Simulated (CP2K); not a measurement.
**BClOF (SMILES [O]B(F)Cl), run twice**

Aim: energy and gradient of BClOF at GFN2-xTB.

The calculation is run with CP2K 2026.2.

2 further runs of the same task are left out: 2 set aside as unsound or not needed.

**1. The molecule**

The species is BClOF (4 atoms), meant as a doublet with charge 0. As SMILES, `[O]B(F)Cl`. Geometry: relaxed at GFN2-xTB.

Bond lengths: O1–B2 1.237 Å, B2–F3 1.303 Å, B2–Cl4 1.933 Å. Angles: O1–B2–F3 145.2°, O1–B2–Cl4 101.7°, F3–B2–Cl4 113.1°.

**2. The input as first written**

Input file molecule.xyz:

```xyz
4

O     -0.146610    -1.235520    -0.455150
B     -0.251260    -0.043150    -0.143560
F     -1.006450     1.016810    -0.208110
Cl     1.404310     0.261850     0.806820
```

Input file gas.inp:

```
&FORCE_EVAL
    METHOD QUICKSTEP
    &DFT
        CHARGE 0
        MULTIPLICITY 2
        UNRESTRICTED_KOHN_SHAM T
        &QS
            METHOD XTB
            EPS_DEFAULT 1.0E-10
            &XTB
                GFN_TYPE TBLITE
                &TBLITE
                    METHOD GFN2
                &END TBLITE
                CHECK_ATOMIC_CHARGES F
            &END XTB
        &END QS
        &POISSON
            PERIODIC NONE
            POISSON_SOLVER ANALYTIC
        &END POISSON
        &SCF
            SCF_GUESS ATOMIC
            EPS_SFC 1.0E-07
            MAX_SCF 150
            ADDED_MOS 4
            &DIAGONALIZATION
                ALGORITHM STANDARD
            &END DIAGONALIZATION
            &MIXING
                METHOD DIRECT_P_MIXING
                ALPHA 0.4
            &END MIXING
        &END SCF
        &PRINT
            &MOMENTS
                PERIODIC F
                REFERENCE COM
                MAX_MOMENT 1
            &END MOMENTS
            &MO ON
                ENERGIES T
                OCCUPATION_NUMBERS T
                NDIGITS 6
                &EACH
                    QS_SCF 0
                &END EACH
                ADD_LAST NUMERIC
            &END MO
            &HIRSHFELD OFF
            &END HIRSHFELD
        &END PRINT
    &END DFT
    &SUBSYS
        &CELL
            ABC [angstrom] 18.4 18.3 17.3
            PERIODIC NONE
        &END CELL
        &TOPOLOGY
            COORD_FILE_NAME molecule.xyz
            COORD_FILE_FORMAT XYZ
            &CENTER_COORDINATES
            &END CENTER_COORDINATES
        &END TOPOLOGY
    &END SUBSYS
    &PRINT
        &FORCES ON
        &END FORCES
    &END PRINT
&END FORCE_EVAL
&GLOBAL
    PROJECT_NAME gas
    RUN_TYPE ENERGY_FORCE
    PRINT_LEVEL MEDIUM
&END GLOBAL
```

Command:

```console
$ OMP_NUM_THREADS=1 cp2k.psmp -i gas.inp > gas.out 2>&1
```

Standard output:

```text
Possible matches for unknown keyword

 EPS_SFC

   keyword EPS_SCF in section %__ROOT__%FORCE_EVAL%DFT%SCF score:  108
   keyword EPS_SCF in section %__ROOT__%FORCE_EVAL%DFT%XAS%SCF score:  108
   keyword EPS_LUMO in section %__ROOT__%FORCE_EVAL%DFT%SCF score:  106
   keyword EPS_DIIS in section %__ROOT__%FORCE_EVAL%DFT%SCF score:  106
   keyword EPS_LUMO in section %__ROOT__%FORCE_EVAL%DFT%XAS%SCF score:  106

 *******************************************************************************
 *   ___                                                                       *
 *  /   \                                                                      *
 * [ABORT]                                                                     *
 *  \___/             found an unknown keyword EPS_SFC in section SCF          *
 *    |                                                                        *
 *  O/|                                                                        *
 * /| |                                                                        *
 * / \                                               input/input_parsing.F:253 *
 *******************************************************************************

 ===== Routine Calling Stack =====

            5 section_vals_parse
            4 section_vals_parse
            3 section_vals_parse
            2 section_vals_parse
            1 read_input

Program received signal SIGABRT: Process abort signal.

Backtrace for this error:
#0  0x41a3b924f957 in ???
#1  0x41a3d9b04cac in __pthread_kill_implementation
#2  0x41a3d9aabfb7 in raise
#3  0x41a3d9a95d37 in abort
#4  0x41a3b9922d83 in ???
#5  0x41a3b9924297 in ???
#6  0x41a3b9a942b7 in ???
#7  0x41a3b9a938f7 in ???
#8  0x41a3b9a938f7 in ???
#9  0x41a3b9a938f7 in ???
#10  0x41a3b9369807 in ???
#11  0x41a3b9bd4e8b in ???
#12  0x41a3b9bd9d0b in ???
#13  0x41a3b92f0db3 in ???
#14  0x41a3b92eef13 in ???
#15  0x41a3d9a96573 in __libc_start_call_main
#16  0x41a3d9a96657 in __libc_start_main_impl
#17  0x41a3b92ef06f in ???
#18  0xffffffffffffffff in ???
```

It took 0.34 s on 1 thread of Arm Neoverse V1, shared host.

**3. Diagnosis**

The program refused the input.

The telling line is `\___/             found an unknown keyword EPS_SFC in section SCF`. The fault: the input text is malformed or holds a word that the program doesn't know.

**4. Second attempt**

molecule.xyz is that of step 2.

Input file mol.inp:

```
&GLOBAL
  PROJECT_NAME mol
  RUN_TYPE ENERGY_FORCE
  PRINT_LEVEL MEDIUM
&END GLOBAL

&FORCE_EVAL
  METHOD Quickstep
  &DFT
    CHARGE 0
    MULTIPLICITY 2
    UKS T
    ! Quickstep
    &QS
      METHOD XTB
      EPS_DEFAULT 1.0E-10
      &XTB
        GFN_TYPE TBLITE
        &TBLITE
          METHOD GFN2
        &END TBLITE
        CHECK_ATOMIC_CHARGES F
      &END XTB
    &END QS
    &POISSON
      PERIODIC NONE
      POISSON_SOLVER ANALYTIC
    &END POISSON
    &SCF
      SCF_GUESS ATOMIC
      EPS_SCF 1.0E-07
      MAX_SCF 150
      ADDED_MOS 4
      &DIAGONALIZATION
        ALGORITHM STANDARD
      &END DIAGONALIZATION
      &MIXING
        METHOD DIRECT_P_MIXING
        ALPHA 0.4
      &END MIXING
    &END SCF
    ! extra output
    &PRINT
      &MOMENTS
        PERIODIC F
        REFERENCE COM
        MAX_MOMENT 1
      &END MOMENTS
      &MO ON
        ENERGIES T
        OCCUPATION_NUMBERS T
        NDIGITS 6
        &EACH
          QS_SCF 0
        &END EACH
        ADD_LAST NUMERIC
      &END MO
      &HIRSHFELD OFF
      &END HIRSHFELD
    &END PRINT
  &END DFT
  &SUBSYS
    &CELL
      ABC [angstrom] 18.4 18.3 17.3
      PERIODIC NONE
    &END CELL
    &TOPOLOGY
      COORD_FILE_NAME molecule.xyz
      COORD_FILE_FORMAT XYZ
      &CENTER_COORDINATES
      &END CENTER_COORDINATES
    &END TOPOLOGY
  &END SUBSYS
  ! extra output
  &PRINT
    &FORCES ON
    &END FORCES
  &END PRINT
&END FORCE_EVAL
```

Command:

```console
$ OMP_NUM_THREADS=1 cp2k.psmp -i mol.inp -o mol.out
```

Standard output:

```text
CP2K| version string:                                       CP2K version 2026.2
[...]
 GLOBAL| Method name                                                        CP2K
[...]
 GLOBAL| Run type                                                   ENERGY_FORCE
[...]
                             - Atoms:                                          4
[...]
                             - Spherical basis functions:                     21
[...]
 Number of electrons:                                                         12
[...]
  *** SCF run converged in    22 steps ***
[...]
  Fermi energy:                                                -0.46631954081988
[...]
 TB_DIPOLE| Moment [Debye]          0.72899249       0.82418678       0.62881539
 TB_DIPOLE| Derivative [a.u.]       0.00000000       0.00000000       0.00000000
[...]
 ENERGY| Total FORCE_EVAL ( QS ) energy [hartree]            -14.614874034708716
 FORCES| Atomic forces [hartree/bohr]
 FORCES|   Atom     x               y               z               |f|
 FORCES|      1  6.59466412E-05 -9.79673539E-04 -2.91010707E-04   1.02410763E-03
 FORCES|      2  3.35923689E-04  1.40762752E-03  6.65309892E-04   1.59276402E-03
 FORCES|      3 -6.97208171E-05 -2.31126673E-04 -1.32081456E-04   2.75183652E-04
 FORCES|      4 -3.32149513E-04 -1.96827311E-04 -2.42217729E-04   4.55778145E-04
 FORCES| Sum    -3.81097064E-17 -1.08691268E-16 -4.03323208E-17
 FORCES| Total atomic force                                       1.22036214E-16
[...]
```

It took 0.36 s on 1 thread of Arm Neoverse V1, shared host.

**5. What came out**

At GFN2-xTB:

| quantity | value |
| --- | --- |
| total energy | -14.61487 Eh |
| dipole moment (from atomic charges alone) | 1.27 D |
| HOMO energy (highest over α and β) | -12.95 eV |
| LUMO energy (lowest over α and β) | -12.43 eV |
| largest force on an atom | 0.082 eV/Å |

In words: The dipole comes from point charges on the atoms alone, without atomic dipoles, so it is partial.
